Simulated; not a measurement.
# F on EuF2 (111), part 2 of 4

The task, for EuF2: cut and relax a (111) slab, then find where and how strongly F adsorbs.

DFT PBE+U, scalar-relativistic, plane waves, PAW. Earlier steps stand in the parts before.

### Step 5. Relaxing the clean slab

Input file input.yaml:

```yaml
crystal:
  lattice:
    - [4.176482603, 0.0, 0.0]
    - [-2.0882413015, 3.6169400326, 0.0]
    - [0.0, 0.0, 25.5252094141]
  atoms:
    - { symbol: F, position: [0.0, 0.0, 0.333004124] }
    - { symbol: Eu, position: [0.6666666667, 0.3333333333, 0.3664032992], spin: 7.47 }
    - { symbol: F, position: [0.3333333333, 0.6666666667, 0.3998024744] }
    - { symbol: F, position: [0.6666666667, 0.3333333333, 0.4666008248] }
    - { symbol: Eu, position: [0.3333333333, 0.6666666667, 0.5], spin: 7.47 }
    - { symbol: F, position: [0.0, 0.0, 0.5333991752] }
    - { symbol: F, position: [0.3333333333, 0.6666666667, 0.6001975256] }
    - { symbol: Eu, position: [0.0, 0.0, 0.6335967008], spin: 7.47 }
    - { symbol: F, position: [0.6666666667, 0.3333333333, 0.666995876] }
basis:
  ecutwfc: 420
kpoints:
  mp_grid: { grid: [9, 9, 1] }
hamiltonian:
  xc: pbe
  hubbard: { sites: [{ species: Eu, l: f, u_eff: 6.0 }] }
scf:
  occupations: { method: gaussian, width: 0.05 }
  lower_state_search: "off"
output:
  forces: true
  eigenvalues: true
  populations: true
  write_density: true
  write_potential: true
  elf: true
  volumetric_format: npy
magnetization:
  spin_polarized: true
relax:
  adjacent_minimum: "off"
  f_tol: 0.03
  max_steps: 70
  constraints: [{ sites: [0, 1, 2, 3] }]
efield:
  axis: 3
  dipole_correction: true
  ramp_width: 0.04
```

The run is started by

```bash
$ dft run input.yaml --threads 4 --pin off --max-ram 10240MiB --backend cpu --events-out ev --progress --plain --runs-dir out
```

The log of the run:

```text
Warning: RAYON_NUM_THREADS=4 ignored (pool sized by the plan → 4); use --threads N
F: projections on atomic orbitals take those of the free atom [He] 2s2 2p5, of charge +0.00 (hamiltonian.pseudopotentials.projection_atoms); the dataset's partial waves leave at most 1.6e-8 of an orbital's norm unspanned inside its sphere
Eu: projections on atomic orbitals take those of the free atom [Kr 4d10] 4f7 5s2 5p6 5d0 6s2, of charge +0.00 (hamiltonian.pseudopotentials.projection_atoms); the dataset's partial waves leave at most 1.0e-3 of an orbital's norm unspanned inside its sphere
Engine: dft, aarch64-unknown-linux-gnu
Pseudopotentials: kind: paw
Pseudopotential: F, paw, valence charge 7, recommended cutoff 420 eV (normal), F.paw
Pseudopotential: Eu, paw, valence charge 17, recommended cutoff 420 eV (normal), Eu.paw
Functional definition: PBE
  parameter kappa = 0.804
  parameter beta = 0.06672455060314922
  exchange = pbe_x(kappa = kappa, mu = beta*pi^2/3)
  correlation = pbe_c(beta = beta)
Crystal: 9 atoms, lattice volume = 385.586 Å³
Basis set: ecut = 420 eV, 7423 PW (Γ), exchange–correlation on 60×60×360 points (8 copies of the dense FFT grid, shifted against one another)
Bands: 70, of which v1, the nominal top of the filled ones, is band 47 counted from 1 (46 counted from 0)
Symmetry: 6 space group operations
k-points: 12 of 81 (time reversal used)
Non-local potential: F, projectors of the file, l = 0: 2, l = 1: 2, l = 2: 1
Non-local potential: Eu, projectors of the file, l = 0: 3, l = 1: 2, l = 2: 2, l = 3: 3
PAW form: soft (Blöchl's): semilocal exchange-correlation on the pseudo side does not see the compensation charge
PAW one-centre angular grid: F, 110 points (default); XC on 64 Gauss nodes
PAW one-centre angular grid: Eu, 590 points (default); XC on 64 Gauss nodes
Initial density: superposition of atomic densities (neutral atoms: chi_scale 0, normalization atom)
Starting moments: Σ|m| = 22.41 μB on 3 of 9 sites
Initial wavefunctions: pseudopotential atomic-orbital guess
Functional: x = pbe(κ = 0.804, μ = 0.2195149727645171), c = pbe(β = 0.06672455060314922)
SCF iter   1: F=—  HF=-31164.199161 eV  |F-HF|=—  |Δ(HF+E_count)|=         —  Δρ=1.79e-1 (↑1.79e-1 ↓1.34e-1)  dr2=2.10e1  dr2_m=8.28e1  M=21.000 μB ∫|m|=21.472 μB  β_m=1.00  ethr=3.10e-3  p=0.000 e·Å  D=2.69e-14 V/Å  ΔV_dip=-0.00 eV  dr2_dipole=3.22e-9  V_vac-E_F(+/−)=8.34/8.34 eV  ⟨swp⟩=6.0  Hψ=6639  notcnv=0
efield: sawtooth ramp at fractional position 0.9800 (placed from the atoms, in the widest stretch of the axis that holds none; the zero of the levels goes with the place), width 0.0400; the density the first Hamiltonian is built on has a dipole p = 0.000 e·Å; the dipole correction subtracts the counter field D = 2.69e-14 V/Å, which shifts the + side's vacuum level by -0.00 eV against the − side's; the planar-averaged density in the ramp window peaks in size at 3.9e-7 e/Å³
preconditioner: auto → Resta (q_TF=auto, 2.153 Å⁻¹)  ε∞=2.2  [insulator: Δε(μ)=4.956 eV  Ē_g=16.219 eV  σ=0.050 eV  W_gap=1.00  n_scr=82 (ndim 8)  ℏωp=17.6 eV  f_vac=0.554  D(μ)=0.00/eV (n_scr^D=0)  ε∞_Penn≈2.2  vacuum switching on, ρ_ref=1.9e-2 e/Å³]
spin=Collinear: Resta preconditioning applied to the charge; magnetization (m = ρ↑ − ρ↓) channel mixes plain (no charge-response kernel on spin).
SCF iter   2: F=—  HF=-31142.733948 eV  |F-HF|=—  |Δ(HF+E_count)|=    2.15e1  Δρ=3.32e-2 (↑3.32e-2 ↓1.58e-2)  dr2=3.86e0  dr2_m=1.63e0  M=21.000 μB ∫|m|=21.282 μB  β_m=1.00  ethr=3.10e-3  p=0.000 e·Å  D=9.14e-6 V/Å  ΔV_dip=-0.00 eV  dr2_dipole=6.88e-10  V_vac-E_F(+/−)=6.21/6.21 eV  ⟨swp⟩=4.3  Hψ=4422  notcnv=0  defer=216  κ⁻¹=1.0e0(r=1)
SCF iter   3: F=—  HF=-31149.783601 eV  |F-HF|=—  |Δ(HF+E_count)|=    7.05e0  Δρ=1.03e-2 (↑1.03e-2 ↓7.57e-3)  dr2=7.85e-1  dr2_m=4.30e-2  M=21.000 μB ∫|m|=21.222 μB  β_m=1.00  ethr=3.10e-3  p=0.000 e·Å  D=3.23e-6 V/Å  ΔV_dip=-0.00 eV  dr2_dipole=3.24e-11  V_vac-E_F(+/−)=4.64/4.64 eV  ⟨swp⟩=6.5  Hψ=4695  notcnv=0  defer=237  κ⁻¹=1.1e-2(r=2)
SCF iter   4: F=—  HF=-31156.800029 eV  |F-HF|=—  |Δ(HF+E_count)|=    7.02e0  Δρ=4.12e-3 (↑4.12e-3 ↓2.09e-3)  dr2=2.93e-2  dr2_m=2.90e-2  M=21.000 μB ∫|m|=21.212 μB  β_m=0.30  ethr=8.45e-4  p=-0.000 e·Å  D=-7.70e-7 V/Å  ΔV_dip=0.00 eV  dr2_dipole=1.05e-11  V_vac-E_F(+/−)=3.12/3.12 eV  ⟨swp⟩=7.3  Hψ=5391  notcnv=0  defer=249  κ⁻¹=3.3e-3(r=3)
SCF iter   5: F=—  HF=-31161.817758 eV  |F-HF|=—  |Δ(HF+E_count)|=    5.02e0  Δρ=3.39e-3 (↑2.80e-3 ↓3.39e-3)  dr2=9.33e-3  dr2_m=3.11e-2  M=21.000 μB ∫|m|=21.201 μB  β_m=1.20  ethr=3.15e-5  p=-0.000 e·Å  D=-6.08e-7 V/Å  ΔV_dip=0.00 eV  dr2_dipole=4.49e-12  V_vac-E_F(+/−)=3.13/3.13 eV  ⟨swp⟩=4.0  Hψ=3638  notcnv=0  defer=243
Mixer restart at iter 5: flushing history
spin-set hold released at iteration 5 (site moments contracting): the magnetisation degrees of freedom join the quasi-Newton model from the next iteration; the mixer history was flushed
SCF iter   6: F=—  HF=-31164.006772 eV  |F-HF|=—  |Δ(HF+E_count)|=    2.19e0  Δρ=1.34e-3 (↑6.42e-4 ↓1.34e-3)  dr2=8.77e-3  dr2_m=1.19e-3  M=21.000 μB ∫|m|=21.199 μB  β_m=1.20  ethr=1.00e-5  p=-0.000 e·Å  D=-3.18e-7 V/Å  ΔV_dip=0.00 eV  dr2_dipole=1.65e-12  V_vac-E_F(+/−)=3.17/3.17 eV  ⟨swp⟩=3.7  Hψ=3764  notcnv=0  defer=238  κ⁻¹=1.0e0(r=1)
SCF iter   7: F=—  HF=-31165.184162 eV  |F-HF|=—  |Δ(HF+E_count)|=    1.18e0  Δρ=1.10e-3 (↑4.35e-4 ↓1.10e-3)  dr2=4.69e-3  dr2_m=9.54e-4  M=21.000 μB ∫|m|=21.193 μB  β_m=1.20  ethr=9.43e-6  p=-0.000 e·Å  D=-1.07e-7 V/Å  ΔV_dip=0.00 eV  dr2_dipole=2.77e-13  V_vac-E_F(+/−)=3.17/3.17 eV  ⟨swp⟩=3.5  Hψ=3524  notcnv=0  defer=236  κ⁻¹=3.9e-2(r=2)
SCF iter   8: F=—  HF=-31165.875318 eV  |F-HF|=—  |Δ(HF+E_count)|=   6.91e-1  Δρ=4.31e-4 (↑1.55e-4 ↓4.31e-4)  dr2=8.24e-4  dr2_m=1.38e-4  M=21.000 μB ∫|m|=21.182 μB  β_m=1.20  ethr=5.04e-6  p=0.000 e·Å  D=1.93e-7 V/Å  ΔV_dip=-0.00 eV  dr2_dipole=3.42e-13  V_vac-E_F(+/−)=3.14/3.14 eV  ⟨swp⟩=4.8  Hψ=4160  notcnv=0  defer=240  κ⁻¹=1.3e-2(r=3)
SCF iter   9: F=—  HF=-31165.897208 eV  |F-HF|=—  |Δ(HF+E_count)|=   2.19e-2  Δρ=1.48e-4 (↑1.06e-4 ↓1.48e-4)  dr2=2.08e-4  dr2_m=4.60e-6  M=21.000 μB ∫|m|=21.183 μB  β_m=1.20  ethr=8.86e-7  p=0.000 e·Å  D=1.06e-7 V/Å  ΔV_dip=-0.00 eV  dr2_dipole=7.65e-14  V_vac-E_F(+/−)=3.14/3.14 eV  ⟨swp⟩=3.1  Hψ=3361  notcnv=0  defer=235  κ⁻¹=7.2e-4(r=4)
SCF iter  10: F=—  HF=-31165.896054 eV  |F-HF|=—  |Δ(HF+E_count)|=   1.15e-3  Δρ=4.82e-5 (↑4.82e-5 ↓4.41e-5)  dr2=2.26e-5  dr2_m=3.86e-7  M=21.000 μB ∫|m|=21.182 μB  β_m=1.20  ethr=2.23e-7  p=0.000 e·Å  D=3.43e-9 V/Å  ΔV_dip=-0.00 eV  dr2_dipole=1.15e-15  V_vac-E_F(+/−)=3.13/3.13 eV  ⟨swp⟩=2.3  Hψ=2613  notcnv=0  defer=235  κ⁻¹=7.5e-5(r=5)
SCF iter  11: F=—  HF=-31165.896668 eV  |F-HF|=—  |Δ(HF+E_count)|=   6.15e-4  Δρ=3.24e-5 (↑1.08e-5 ↓3.24e-5)  dr2=3.70e-6  dr2_m=7.03e-7  M=21.000 μB ∫|m|=21.182 μB  β_m=1.20  ethr=2.42e-8  p=0.000 e·Å  D=9.54e-10 V/Å  ΔV_dip=-0.00 eV  dr2_dipole=9.15e-16  V_vac-E_F(+/−)=3.13/3.13 eV  ⟨swp⟩=43.7  Hψ=26319  notcnv=0  κ⁻¹=6.7e-5(r=6)
SCF iter  12: F=—  HF=-31165.896956 eV  |F-HF|=—  |Δ(HF+E_count)|=   2.88e-4  Δρ=1.28e-5 (↑7.88e-6 ↓1.28e-5)  dr2=3.23e-7  dr2_m=1.40e-7  M=21.000 μB ∫|m|=21.182 μB  β_m=1.20  ethr=3.98e-9  p=0.000 e·Å  D=3.70e-9 V/Å  ΔV_dip=-0.00 eV  dr2_dipole=3.35e-17  V_vac-E_F(+/−)=3.13/3.13 eV  ⟨swp⟩=19.7  Hψ=16460  notcnv=0  κ⁻¹=6.0e-6(r=7)
SCF iter  13: F=-31165.896997 eV  HF=-31165.896985 eV  |F-HF|=1.14e-5  |Δ(HF+E_count)|=   2.96e-5  Δρ=4.11e-6 (↑3.75e-6 ↓4.11e-6)  dr2=7.53e-8  dr2_m=2.88e-9  M=21.000 μB ∫|m|=21.182 μB  ethr=3.48e-10  p=0.000 e·Å  D=3.03e-9 V/Å  ΔV_dip=-0.00 eV  dr2_dipole=7.55e-17  V_vac-E_F(+/−)=3.13/3.13 eV  ⟨swp⟩=18.0  Hψ=14481  notcnv=0
SCF 1 converged in 13 iterations: F = -31165.896997 eV  dr2 = 7.53e-8
relax step   1: F+E_penalty+E_count = -31165.89699678 eV  Δ(F+E_penalty+E_count) = +0.000e0 eV  max|allowed force component| = 1.125e-1 eV/Å  Δτ_max = 0.0000 Å  (13 SCF iters, dr2 threshold 2.25e-5 eV, accepted)
[... 17 lines left out ...]
relax step   2: F+E_penalty+E_count = -31165.89504525 eV  Δ(F+E_penalty+E_count) = +1.952e-3 eV  max|allowed force component| = 2.737e-1 eV/Å  Δτ_max = 0.1045 Å  (9 SCF iters, rejected (line search))
[... 13 lines left out ...]
relax step   3: F+E_penalty+E_count = -31165.90202693 eV  Δ(F+E_penalty+E_count) = -5.030e-3 eV  max|allowed force component| = 1.429e-2 eV/Å  Δτ_max = 0.0505 Å  (9 SCF iters, accepted)
WARN: The output density's exchange-correlation potential varies sharply where the density is thin. Do not read a vacuum level from v_tot or v_xc, or from such a field of the output density. On a cell that repeats whose density bears no net charge and no dipole along the vacuum's axis use v_es (v_loc + v_h of the components); under efield.dipole_correction with no amplitude use v_es + v_field, which holds any external_charges[].barrier, or the levels of the report's work_function block, which leave it out; under a non-zero efield.amplitude the vacuum is tilted and has no level; on a cell that repeats and bears such a dipole with no correction it is tilted too, and efield.dipole_correction with no amplitude gives each side of its ramp a level where efield: is served; in a cell that repeats whose density bears a net charge (total_charge, or a fill off its count) it is curved and has none; of a slab under crystal.periodic whose density bears no net charge use v_es, which has a level on each side, short of where the two are joined; of another it falls or rises all the way out and has none; of a slab beside external_charges read slab_vacuum_level instead, which it has where they leave it neutral. The grid or the basis barely resolves most such structure, and the values can differ between equally converged runs; as a rule a tighter scf.convergence.dr2_threshold does not remove it. Where the density itself ripples (under the LDA too) a higher basis.ecutwfc lessens it. The files hold the spikes' plane waves up to the density's cutoff. Files: v_tot_of_output_density and the like, and their columns of v_z.tsv (output.write_potential); v_xc_of_output_density and the like, and their columns of v_comp_z.tsv (output.write_potential_components). Measured: with its Gaussian average of σ = 0.25 Å subtracted twice, the exchange-correlation potential is over 0.1 eV at 4864 of the grid points where the equally averaged density (valence and model cores) is under 1e-3 e/Å³, and 1.01 eV at the most among them, at an averaged density of 3.3e-8 e/Å³. The input density's (outcome.potential() and, of a run that writes arrays, v_tot and v_xc) is over 0.1 eV, so measured, at 722 points of its own thin density, 0.430 eV at the most. See output.write_potential in the manual, Limitations
SCF converged after 9 iterations
Stability not checked: this state was not tested for a lower state beside it, because the mixer in use, unlike msr1, does not test its closes by its own steps (another_mixer; see scf.mixing.algorithm and scf.lower_state_search)
Magnetization: 21.0000 μB (57.0000 up, 36.0000 down)
Absolute magnetization: 21.1819 μB (∫|ρ↑−ρ↓|, with the PAW one-centre terms)
Spin contamination: 0.0158 ħ² per cell (⟨S²⟩ above its minimum at these occupations)
Per-site moments (μB) at R_I (Å): [(-0.00896703583285867, 1.0549946649669966), (6.788111569289124, 1.0549946647822914), (-0.005247553941275348, 1.0549946649669968), (-0.0065196458111618436, 1.0549946647822914), (6.777346938560511, 1.0439681388184516), (-0.007291894205764317, 1.0420553205592384), (-0.005814665210153575, 1.0439681388184516), (6.775791350928737, 1.0420553205592384), (-0.008904183281103173, 1.0498418847957018)]
Free energy (F): -31165.902027 eV
Harris-Foulkes:  -31165.902027 eV  (|F-HF|=1.82e-8)
Internal energy: -31165.902027 eV  (E = F + TS)
E sigma→0 (E₀):  -31165.902027 eV
Fermi energy:    1.919152 eV
Dipole field:    D = 0.006953 V/Å  (p = 0.014816 e·Å, saw-weighted, corrected)
Work function:   Φ+ = 2.9652 eV   Φ− = 3.1427 eV
Levels:          The Fermi level and band energies are counted from a zero that moves with the ramp; work functions are not
--- Per-component energies (eV) ---
  E_band       = -898.563214
  E_kinetic    = 2283.294905
  E_local      = -91949.921708  (includes V_loc(G=0)·N_el)
  E_nonlocal   = 1896.216216
  E_hartree    = 44621.021430
  E_xc         = -1008.542119
  E_vxc        = -1219.503743  (∫ρ·V_xc dr)
  E_hubbard    = 0.215042  (on-site DFT+U / exact-exchange correction)
  E_vhub       = -62.661117  (the Hubbard potential's part of the band-sum identity)
  E_paw        = -20385.344005  (= ΣΔE_a)
  E_vpaw       = -1088.046528  (= ΣTr[D̂ρ^β])
  E_aug_tail   = 0.012327  (compensation charges beyond the density's cutoff)
  E_efield     = 0.000052  (sawtooth field / dipole correction)
  E_vefield    = 0.004249  (∫n·V_field dr)
  E_ewald      = 33377.145835
  E_smearing   = -0.000000  (= −TS)
  E_closure    = -0.000000  (closes the sum)
  Σ components = -31165.902027   (vs F -31165.902027, Δ=0.00e0)
--- Forces (eV/Å), atoms counted from 1 ---
  atom   1  F     -0.00000000     0.00000000     0.11252305
  atom   2  Eu    -0.00000000    -0.00000000    -0.07775485
  atom   3  F     -0.00000000    -0.00000000     0.08485634
  atom   4  F     -0.00000000     0.00000000    -0.09400694
  atom   5  Eu     0.00000000    -0.00000000    -0.00294316
  atom   6  F      0.00000000    -0.00000000     0.00750247
  atom   7  F     -0.00000000     0.00000000    -0.01428698
  atom   8  Eu     0.00000000     0.00000000    -0.01112610
  atom   9  F      0.00000000    -0.00000000    -0.00479674
  max |Σ_I F_I| component: 3.29e-5 eV/Å
--- Band table (eV; the first three rows and the last of 24) ---
  k-point 0 ↑: bands = ["-38.3912", "-38.3785", "-38.2781", "-22.5237", "-22.5125", "-22.1919", "-22.1358", "-21.6382", "-21.5470", "-17.2381", "-17.2160", "-17.1906", "-17.1906", "-17.1780", "-17.1780", "-17.1341", "-17.1341", "-16.9784", "-4.6868", "-4.6868", "-4.6091", "-4.3055", "-4.3055", "-4.1736", "-4.1736", "-4.1701", "-3.9057", "-3.5918", "-3.5549", "-3.5549", "-3.1513", "-3.1087", "-3.1087", "-3.0652", "-3.0580", "-3.0580", "0.2305", "0.2687", "0.2705", "0.2705", "0.2839", "0.2839", "0.3752", "0.3888", "0.4167", "0.4167", "0.4443", "0.4443", "0.4470", "0.4560", "0.4715", "0.4715", "0.4822", "0.4984", "0.5454", "0.5454", "0.5756", "3.1789", "3.5348", "4.4047", "5.1224", "5.2634", "6.0147", "6.0147", "6.0377", "6.0482", "6.0482", "6.1106", "6.1106", "6.1423"]
[... 3 lines left out ...]
Occupation matrices written to <dir>
--- Relaxed structure (3 steps of the walk, 2 accepted, 0 SCFs on fresh bases) ---
  F+E_penalty+E_count = -31165.90202693 eV   max|allowed force component| = 1.429e-2 eV/Å
  atoms:
    - { symbol: F, position: [0.0, 0.0, 0.33300412399999996] }
    - { symbol: Eu, position: [0.6666666666666666, 0.3333333333333333, 0.3664032992] }
    - { symbol: F, position: [0.3333333333333333, 0.6666666666666666, 0.3998024744] }
    - { symbol: F, position: [0.6666666666666666, 0.3333333333333333, 0.4666008247999999] }
    - { symbol: Eu, position: [0.3333333333333333, 0.6666666666666666, 0.500033159871457] }
    - { symbol: F, position: [3.3791713320813606e-19, -7.099665931283019e-35, 0.5341461958448245] }
    - { symbol: F, position: [0.3333333333333333, 0.6666666666666666, 0.5991834473626568] }
    - { symbol: Eu, position: [-2.1798278180403626e-19, 1.064949889692453e-34, 0.6331148144964618] }
    - { symbol: F, position: [0.6666666666666666, 0.3333333333333333, 0.6650158268261332] }
--- Löwdin populations: 9 sites ---
  site symbol       q [e]    m [muB]
     0      F      7.4911    -0.0102
     1     Eu     16.0169     7.0130
     2      F      7.4344    -0.0071
     3      F      7.4316    -0.0092
     4     Eu     16.1031     7.0105
     5      F      7.4300    -0.0092
     6      F      7.4329    -0.0070
     7     Eu     16.0238     7.0128
     8      F      7.4869    -0.0100
  spilling = 0.001604 (of n_electrons = 93.000000)
```

It took 1.9 min on 4 threads of Arm Neoverse V1, shared host; peak memory 1.3 GiB.

Step by step:

| step | energy from step 1 (eV/cell) | largest force component (eV/Å) |
| --- | --- | --- |
| 1 | 0.0000 | 0.1125 |
| 2 | 0.0020 | 0.2737 |
| 3 | -0.0050 | 0.0143 |

Step 1 is the start. Step 2 was tried and not accepted.

The cell repeats along c, and a dipole correction in the vacuum removes the field between the copies.

Atoms 1, 2, 3, 4 (counted from 1; the input counts from 0) are held at their places.

This gives gap on the mesh 2.52 eV; ionisation potential 4.23 eV (top face), 4.40 eV (bottom face); electron affinity 1.71 eV (top face), 1.88 eV (bottom face); dipole along +c 0.015 e·Å per cell.

Plane-averaged electrostatic potential energy of an electron across the slab, counted from the valence-band top:

z (Å), V (eV) and a bar:
```
     2.55       4.40 ##############################
     2.84       4.40 ##############################
     3.40       4.40 ##############################
     3.69       4.40 ##############################
     4.25       4.40 ##############################
     4.54       4.40 ##############################
     5.11       4.40 ##############################
     5.39       4.40 ##############################
     5.96       4.40 ##############################
     6.24       4.40 ##############################
     6.81       4.36 ##############################
     7.09       4.29 ##############################
     7.66       3.70 ############################
     7.94       2.04 ########################
     8.51      -4.09 ########
     8.79      -6.39 ###
     9.36      -7.41 
     9.64      -7.20 #
     9.93      -6.45 ##
    10.49      -1.17 ################
    10.78       1.91 ########################
    11.34       1.83 #######################
    11.63      -1.28 ################
    12.20      -6.60 ##
    12.48      -7.37 
    13.05      -7.24 
    13.33      -6.48 ##
    13.90      -1.36 ###############
    14.18       1.72 #######################
    14.75       1.74 #######################
    15.03      -1.33 ###############
    15.60      -6.40 ###
    15.88      -7.08 #
    16.17      -7.41 
    16.73      -6.57 ##
    17.02      -4.01 #########
    17.58       2.32 #########################
    17.87       3.60 ############################
    18.43       4.12 #############################
    18.72       4.18 #############################
    19.29       4.22 ##############################
    19.57       4.22 ##############################
    20.14       4.22 ##############################
    20.42       4.22 ##############################
    20.99       4.23 ##############################
    21.27       4.23 ##############################
    21.84       4.23 ##############################
    22.12       4.23 ##############################
    22.69       4.23 ##############################
    22.97       4.23 ##############################
```

Per atom:

| atom | moment in the atom's sphere (μB) | Löwdin electrons |
| --- | --- | --- |
| F1 | -0.01 | 7.49 |
| Eu2 | 6.79 | 16.02 |
| F3 | -0.01 | 7.43 |
| F4 | -0.01 | 7.43 |
| Eu5 | 6.78 | 16.10 |
| F6 | -0.01 | 7.43 |
| F7 | -0.01 | 7.43 |
| Eu8 | 6.78 | 16.02 |
| F9 | -0.01 | 7.49 |

Density in a lattice plane of the grid's cell (edges 4.18 and 25.53 Å, at 0.000 of the third edge), which holds F and Eu.

Values in e/Å³, 12 rows by 6 columns:
```
 0.00  0.00  0.00  0.00  0.00  0.00
 0.00  0.00  0.00  0.00  0.00  0.00
 0.00  0.00  0.00  0.00  0.00  0.00
 1.63  0.49  0.07  0.10  0.07  0.49
 0.28  0.12  0.05  0.07  0.05  0.12
 0.47  0.16  0.12  0.28  0.12  0.16
 0.01  0.01  0.04  0.09  0.05  0.01
13.41  1.34  0.07  0.07  0.07  1.34
 0.00  0.00  0.00  0.00  0.00  0.00
 0.00  0.00  0.00  0.00  0.00  0.00
 0.00  0.00  0.00  0.00  0.00  0.00
 0.00  0.00  0.00  0.00  0.00  0.00
```
Columns run along the first of these edges and rows up along the second, over one cell in 6 and 12 even steps from the bottom left corner. Atoms in the plane (fractional): F at (0.00, 0.33), F at (0.00, 0.53), Eu at (1.00, 0.63).

ELF in the same plane.

Ten even steps from '0' (0.00) to '9' (0.76):
```
000000
000000
000000
000000
000000
000200
790109
950305
990009
930203
000000
000000
980208
960006
000000
000000
000000
000000
000000
000000
```
Columns run along the first of these edges and rows up along the second, over one cell in 6 and 20 even steps from the bottom left corner. Atoms in the plane (fractional): F at (0.00, 0.33), F at (0.00, 0.53), Eu at (1.00, 0.63).

Both are smooth fields of the valence electrons: close to the nuclei they are not physical.

Spin density (up less down) in a lattice plane of the grid's cell (edges 4.18 and 25.53 Å, at 0.000 of the third edge), which holds F and Eu.

Ten even steps from ' ' (-0.02 e/Å³) to '@' (5.89 e/Å³):
```
            
            
            
            
            
            
@@          
            
            
            
            
            
            
            
            
            
            
            
            
            
```
Columns run along the first of these edges and rows up along the second, over one cell in 6 and 20 even steps from the bottom left corner. Atoms in the plane (fractional): F at (0.00, 0.33), F at (0.00, 0.53), Eu at (1.00, 0.63).

Maxima of ELF outside the ion cores: 0.82 in the shell around F, 0.6 Å from F.

(Part 2 of 4 ends here.)
